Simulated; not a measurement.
# LiFeAs: the cost of one run

Method: DFT r²SCAN, scalar-relativistic, plane waves, PAW (the target; the first runs use scalar-relativistic PBE).

**1. The system as given**

Symmetry: P4/nmm, No. 129, tetragonal system. The conventional cell has a = 3.768 Å, b = 3.768 Å, c = 6.315 Å, α = 90.00°, β = 90.00°, γ = 90.00°. Li (site symmetry 4mm) is surrounded by 5 As at 2.64 to 2.75 Å and 4 Fe at 2.88 Å. Around Fe (site symmetry -4m2) lie 4 As at 2.40 Å and 4 Fe at 2.66 Å. As (site symmetry 4mm) has 4 Fe at 2.40 Å and 5 Li at 2.64 to 2.75 Å as nearest neighbours.

Structure file:

```xyz
6
Lattice="3.7678 0.0000 0.0000 0.0000 3.7678 0.0000 0.0000 0.0000 6.3151" Properties=species:S:1:pos:R:3 pbc="T T T"
Li    1.8839    0.0000    4.1364
Li    0.0000    1.8839    2.1787
Fe    0.0000    0.0000    0.0000
Fe    1.8839    1.8839    0.0000
As    1.8839    0.0000    1.4920
As    0.0000    1.8839    4.8231
```

The moments start at Fe 2.50 μB.

**2. Full relaxation (PBE, 6×6×4 mesh)**

The input, input.yaml:

```yaml
crystal:
  lattice:
    - [3.7678, 0.0, 0.0]
    - [0.0, 3.7678, 0.0]
    - [0.0, 0.0, 6.3151]
  atoms:
    - { symbol: Li, position: [0.5, 0.0, 0.655] }
    - { symbol: Li, position: [0.0, 0.5, 0.345] }
    - { symbol: Fe, position: [0.0, 0.0, 0.0], spin: 2.5 }
    - { symbol: Fe, position: [0.5, 0.5, 0.0], spin: 2.5 }
    - { symbol: As, position: [0.5, 0.0, 0.23626] }
    - { symbol: As, position: [0.0, 0.5, 0.76374] }
basis:
  ecutwfc: 420
  ecutrho_ratio: 4
kpoints:
  mp_grid: { grid: [6, 6, 4] }
hamiltonian:
  xc: pbe
scf:
  occupations: { method: gaussian, width: 0.05 }
output:
  forces: true
  stress: true
  eigenvalues: true
  populations: true
magnetization:
  spin_polarized: true
relax:
  f_tol: 0.03
  max_steps: 60
  cell: { stress_tol: 0.3 }
```

Launch:

```sh
> dft run input.yaml --threads 4 --pin off --max-ram 10240MiB --backend cpu --events-out ev --progress --plain --runs-dir out
```

Q: Estimate wall time and peak memory on 4 threads of Intel Xeon 6975P-C (Granite Rapids), shared host.

About 42 s, with a peak of 0.63 GiB.
